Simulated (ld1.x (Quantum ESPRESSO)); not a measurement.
# A PAW potential for rhenium, from input to tests

Task: generate the file, and judge it by its errors in other configurations, its logarithmic derivatives, its ghosts and its cutoff.

The numbers are computed with ld1.x (Quantum ESPRESSO) 7.5 (PBE, scalar-relativistic, spin-unpolarised reference atom).

### 1 Settings

The settings as typed:

```json
{"element": "rhenium (Re, Z = 75)", "type": "PAW", "frozen core": "[Kr] 4d10", "valence charge": "29", "reference configuration": "4f14 5s2 5p6 5d5 6s2 6p0", "partial waves": "5s (bound): rcut 1.35, rcutus 1.55 bohr; 6s (bound): rcut 1.35, rcutus 1.55 bohr; 5p (bound): rcut 2.05, rcutus 2.25 bohr; 6p (bound, empty): rcut 2.05, rcutus 2.25 bohr; 5d (bound): rcut 1.30, rcutus 1.80 bohr; 5d channel at 0.8 Ry: rcut 1.30, rcutus 1.80 bohr; 4f (bound): rcut 0.50, rcutus 0.55 bohr; 4f channel at -2.05 Ry: rcut 0.50, rcutus 0.55 bohr", "local potential": "all-electron potential smoothed inside 0.95 bohr (lloc = -1)", "core correction": "a·sin(br)/r model core, default radius (core density twice the valence density)", "augmentation charge": "BESSEL, radius 0.40 bohr"}
```

The outer shells as boxes (Hund's rule for the drawing; the calculation is spin-unpolarised):

```
[Kr] core
4d [↑↓][↑↓][↑↓][↑↓][↑↓]
4f [↑↓][↑↓][↑↓][↑↓][↑↓][↑↓][↑↓]
5s [↑↓]
5p [↑↓][↑↓][↑↓]
5d [↑ ][↑ ][↑ ][↑ ][↑ ]
6s [↑↓]
6p [  ][  ][  ]
```

The nodes and maxima of the atom's own shells, from an earlier all-electron run, set the scale for the radii.

All-electron outer shells of the reference configuration (PBE, scalar-relativistic, ld1.x):

```json
{"shell": "4p", "level (eV)": "-447.28", "outermost node (bohr)": "0.23", "outermost maximum (bohr)": "0.43"}
{"shell": "4d", "level (eV)": "-255.33", "outermost node (bohr)": "0.21", "outermost maximum (bohr)": "0.44"}
{"shell": "5s", "level (eV)": "-85.25", "outermost node (bohr)": "0.52", "outermost maximum (bohr)": "0.93"}
{"shell": "5p", "level (eV)": "-47.01", "outermost node (bohr)": "0.56", "outermost maximum (bohr)": "1.06"}
{"shell": "4f", "level (eV)": "-42.31", "outermost node (bohr)": "–", "outermost maximum (bohr)": "0.41"}
{"shell": "6s", "level (eV)": "-5.94", "outermost node (bohr)": "1.24", "outermost maximum (bohr)": "2.57"}
{"shell": "5d", "level (eV)": "-5.37", "outermost node (bohr)": "0.62", "outermost maximum (bohr)": "1.41"}
{"shell": "6p", "level (eV)": "-1.32", "outermost node (bohr)": "1.48", "outermost maximum (bohr)": "3.65"}
```

### 2 The generation run

Re.in reads:

```
 &input
   title='Re', zed=75., rel=1, dft='PBE', iswitch=3,
   config='[Xe] 4f14 5d5 6s2 6p0',
   nld=4, rlderiv=2.45, eminld=-8.0, emaxld=5.0, deld=0.04
 /
 &inputp
   pseudotype=3, lpaw=.true., tm=.true., lloc=-1, rcloc=0.95,
   nlcc=.true.,
   which_augfun='BESSEL', rmatch_augfun=0.40,
   file_pseudopw='Re.UPF', file_wfcaegen='ae.wfc', file_wfcncgen='nc.wfc', file_beta='beta', file_chi='chi', file_wfcusgen='us.wfc'
 /
8
5S  1  0   2.00   0.00  1.35  1.55  0.0
6S  2  0   2.00   0.00  1.35  1.55  0.0
5P  2  1   6.00   0.00  2.05  2.25  0.0
6P  3  1   0.00   0.00  2.05  2.25  0.0
5D  3  2   5.00   0.00  1.30  1.80  0.0
5D  3  2   0.00   0.80  1.30  1.80  0.0
4F  4  3  14.00   0.00  0.50  0.55  0.0
4F  4  3   0.00  -2.05  0.50  0.55  0.0
 &test
   configts(1)='4f14 5s2 5p6 5d5 6s2 6p0'
 /
```

Command:

```console
$ ld1.x < Re.in > Re.out
```

Output in Re.out (without the banner and most projector matrices):

```text
     Program LD1 v.7.5
     --------------------------- All-electron run ----------------------------

     Re
     scalar relativistic calculation

     atomic number is 75.00
     dft =PBE   lsd =0 sic =0 latt =0  beta=0.20 tr2=1.0E-14
     Exchange-correlation= PBE
                           (   1   4   3   4   0   0   0)
     mesh =1275 r(mesh) = 100.23444 a.u. xmin = -7.00 dx = 0.01250
     1 Ry =  13.60569312 eV, c = 137.03599908

     n l     nl                  e(Ry)          e(Ha)          e(eV)
     1 0     1S 1( 2.00)     -5267.4769     -2633.7385    -71667.6744
     2 0     2S 1( 2.00)      -913.2682      -456.6341    -12425.6473
     2 1     2P 1( 6.00)      -796.8984      -398.4492    -10842.3545
     3 0     3S 1( 2.00)      -211.4388      -105.7194     -2876.7719
     3 1     3P 1( 6.00)      -177.1313       -88.5657     -2409.9947
     4 0     4S 1( 2.00)       -44.1250       -22.0625      -600.3514
     4 1     4P 1( 6.00)       -32.8744       -16.4372      -447.2790
     3 2     3D 1(10.00)      -138.2712       -69.1356     -1881.2760
     5 0     5S 1( 2.00)        -6.2658        -3.1329       -85.2509
     5 1     5P 1( 6.00)        -3.4552        -1.7276       -47.0102
     4 2     4D 1(10.00)       -18.7666        -9.3833      -255.3319
     4 3     4F 1(14.00)        -3.1096        -1.5548       -42.3086
     5 2     5D 1( 5.00)        -0.3944        -0.1972        -5.3666
     6 0     6S 1( 2.00)        -0.4368        -0.2184        -5.9431
     6 1     6P 1( 0.00)        -0.0969        -0.0485        -1.3188

     final scf error:  7.5E-15 reached in  28 iterations

     Etot =  -33384.463864 Ry,  -16692.231932 Ha, -454218.770407 eV

     Ekin =   36900.500848 Ry,   18450.250424 Ha,  502056.890626 eV
     Encl =  -82648.425118 Ry,  -41324.212559 Ha,-1124489.109253 eV
     Eh   =   13024.213036 Ry,    6512.106518 Ha,  177203.445741 eV
     Exc  =    -660.752631 Ry,    -330.376315 Ha,   -8989.997522 eV

     normalization and overlap integrals

     s(1S/1S) =  1.000000  <r> =   0.0180  <r2> =    0.0004  r(max) =   0.0112
     s(2S/2S) =  1.000000  <r> =   0.0762  <r2> =    0.0069  r(max) =   0.0644
     s(2P/2P) =  1.000000  <r> =   0.0683  <r2> =    0.0057  r(max) =   0.0527
     s(3S/3S) =  1.000000  <r> =   0.1974  <r2> =    0.0446  r(max) =   0.1818
     s(3P/3P) =  1.000000  <r> =   0.1979  <r2> =    0.0454  r(max) =   0.1795
     s(4S/4S) =  1.000000  <r> =   0.4405  <r2> =    0.2190  r(max) =   0.4148
     s(4P/4P) =  1.000000  <r> =   0.4686  <r2> =    0.2497  r(max) =   0.4306
     s(3D/3D) =  1.000000  <r> =   0.1792  <r2> =    0.0376  r(max) =   0.1470
     s(5S/5S) =  1.000000  <r> =   1.0356  <r2> =    1.2047  r(max) =   0.9347
     s(5P/5P) =  1.000000  <r> =   1.2080  <r2> =    1.6546  r(max) =   1.0592
     s(4D/4D) =  1.000000  <r> =   0.5000  <r2> =    0.2895  r(max) =   0.4415
     s(4F/4F) =  1.000000  <r> =   0.5805  <r2> =    0.4193  r(max) =   0.4148
     s(5D/5D) =  1.000000  <r> =   1.9322  <r2> =    4.5493  r(max) =   1.4120
     s(6S/6S) =  1.000000  <r> =   3.0715  <r2> =   10.8016  r(max) =   2.5728
     s(6P/6P) =  1.000000  <r> =   4.7579  <r2> =   26.7682  r(max) =   3.6510

     ------------------------ End of All-electron run ------------------------

     --------------------- Generating PAW atomic setup --------------------

      Generating local potential from pseudized AE potential:
      Matching radius rcloc =   0.9500

      Local pseudo, rcloc= 0.958 Estimated cut-off energy=    26.98 Ry

      Computing core charge for nlcc:

       r > 0.30 : true rho core
       r < 0.30 : rho core = a sin(br)/r    a= 165.84  b=   6.82

      Integrated core pseudo-charge :  23.84
      Wfc-us  5S rcutus= 1.541  Estimated cut-off energy=    22.86 Ry
      Wfc-us  6S rcutus= 1.541  Estimated cut-off energy=    44.92 Ry
      Wfc-us  5P rcutus= 2.242  Estimated cut-off energy=    17.54 Ry
      Wfc-us  6P rcutus= 2.242  Estimated cut-off energy=    32.81 Ry
      Wfc-us  5D rcutus= 1.791  Estimated cut-off energy=    35.46 Ry
      Wfc-us  5D rcutus= 1.791  Estimated cut-off energy=    39.59 Ry
      Wfc-us  4F rcutus= 0.553  Estimated cut-off energy=   507.12 Ry
      Wfc-us  4F rcutus= 0.553  Estimated cut-off energy=   510.51 Ry

     Required augmentation: BESSEL   radius:    0.400000
     Suggested rho cutoff for augmentation: 944.65 Ry

     Estimated PAW energy =-1393.670981 Ryd

     The PAW screened D coefficients
    33.17292    12.80179     0.00000     0.00000     0.00000     0.00000
     0.00000     0.00000
    12.80179     4.97965     0.00000     0.00000     0.00000     0.00000
     0.00000     0.00000
     0.00000     0.00000     0.11028     2.97912     0.00000     0.00000
     0.00000     0.00000
     0.00000     0.00000     2.97912     2.96498     0.00000     0.00000
     0.00000     0.00000
     0.00000     0.00000     0.00000     0.00000     0.85900     0.69776
     0.00000     0.00000
     0.00000     0.00000     0.00000     0.00000     0.69776     0.57488
     0.00000     0.00000
     0.00000     0.00000     0.00000     0.00000     0.00000     0.00000
   -24.15656   -16.20630
     0.00000     0.00000     0.00000     0.00000     0.00000     0.00000
   -16.20630   -10.87509

     The PAW descreened D coefficients (US)
   -33.62659   -12.60266     0.00000     0.00000     0.00000     0.00000
     0.00000     0.00000
   -12.60266    -4.97529     0.00000     0.00000     0.00000     0.00000
     0.00000     0.00000
     0.00000     0.00000    39.43039   -16.17865     0.00000     0.00000
     0.00000     0.00000
     0.00000     0.00000   -16.17865   -19.80754     0.00000     0.00000
     0.00000     0.00000
     0.00000     0.00000     0.00000     0.00000     0.04603     0.46034
     0.00000     0.00000
     0.00000     0.00000     0.00000     0.00000     0.46034     0.68345
     0.00000     0.00000
     0.00000     0.00000     0.00000     0.00000     0.00000     0.00000
   -13.09199    -8.69888
     0.00000     0.00000     0.00000     0.00000     0.00000     0.00000
    -8.69888    -5.76221

     ------------------- End of pseudopotential generation -------------------

     [... the all-electron block is printed once more ...]


     Computing logarithmic derivative in   2.46276
     Computing logarithmic derivative in   2.46276
     Computing the partial wave expansion
     R is outside the sphere for l=    0 j= 0.00
     R is outside the sphere for l=    0 j= 0.00
     R is outside the sphere for l=    1 j= 0.00
     R is outside the sphere for l=    1 j= 0.00
     R is outside the sphere for l=    2 j= 0.00
     R is outside the sphere for l=    2 j= 0.00
     R is outside the sphere for l=    3 j= 0.00
     R is outside the sphere for l=    3 j= 0.00

     ---------------------- Testing the pseudopotential ----------------------

     Re
     scalar relativistic calculation

     atomic number is 75.00   valence charge is 29.00
     dft = SLA  PW   PBX  PBC   lsd =0 sic =0 latt =0  beta=0.20 tr2=1.0E-14
     mesh =1275 r(mesh) = 100.23444 xmin = -7.00 dx = 0.01250

     n l     nl             e AE (Ry)        e PS (Ry)    De AE-PS (Ry)
     4 3     4F   1(14.00)       -3.10962       -3.10964        0.00001
     1 0     5S   1( 2.00)       -6.26583       -6.26556       -0.00027
     2 1     5P   1( 6.00)       -3.45518       -3.45521        0.00002
     3 2     5D   1( 5.00)       -0.39444       -0.39443       -0.00000
     2 0     6S   1( 2.00)       -0.43681       -0.43678       -0.00003
     3 1     6P   1( 0.00)       -0.09693       -0.09687       -0.00006

     eps = 1.0E-15  iter = 13

     Etot =  -33384.463864 Ry,  -16692.231932 Ha, -454218.770407 eV
     Etotps = -1393.671566 Ry,    -696.835783 Ha,  -18961.867637 eV

     Ekin =    1388.835874 Ry,     694.417937 Ha,   18896.074706 eV
     Encl =   -2881.480909 Ry,   -1440.740454 Ha,  -39204.544982 eV
     Ehrt =     759.725953 Ry,     379.862976 Ha,   10336.598172 eV
     Ecxc =    -660.752484 Ry,    -330.376242 Ha,   -8989.995532 eV
     (Ecc =    -104.666098 Ry,     -52.333049 Ha,   -1424.054804 eV)

     ---------------------- End of pseudopotential test ----------------------
```

It took 4.4 s on 1 thread of Intel Xeon 6975P-C, shared host. This counts the later configuration tests of the new file too.

All-electron and pseudo partial waves u(r) = r·R(r), from the program's wave files:

```tsv
r (bohr)	4f AE	4f PS	5d AE	5d PS
0.113	0.2487	0.0424	0.2309	0.0021
0.225	0.8908	0.4370	-0.0625	0.0163
0.338	1.2739	1.0889	-0.3289	0.0523
0.450	1.3285	1.3280	-0.3028	0.1143
0.563	1.2108	1.2108	-0.1105	0.2025
0.675	1.0369	1.0369	0.1209	0.3091
0.788	0.8584	0.8584	0.3330	0.4254
0.900	0.6995	0.6995	0.5003	0.5375
1.013	0.5632	0.5632	0.6227	0.6358
1.125	0.4515	0.4515	0.7031	0.7103
1.238	0.3600	0.3600	0.7505	0.7582
1.350	0.2870	0.2870	0.7717	0.7797
1.463	0.2281	0.2281	0.7738	0.7796
1.575	0.1817	0.1817	0.7622	0.7648
1.688	0.1445	0.1445	0.7411	0.7415
1.800	0.1153	0.1153	0.7138	0.7138
1.913	0.0919	0.0919	0.6825	0.6825
2.025	0.0735	0.0735	0.6494	0.6494
2.138	0.0587	0.0587	0.6150	0.6150
2.250	0.0471	0.0471	0.5809	0.5809
2.363	0.0377	0.0377	0.5469	0.5469
2.475	0.0303	0.0303	0.5142	0.5142
2.588	0.0244	0.0244	0.4824	0.4824
2.700	0.0196	0.0196	0.4522	0.4522
2.813	0.0158	0.0158	0.4231	0.4231
2.925	0.0127	0.0127	0.3957	0.3957
```

(Part 1 of 2 ends here.)
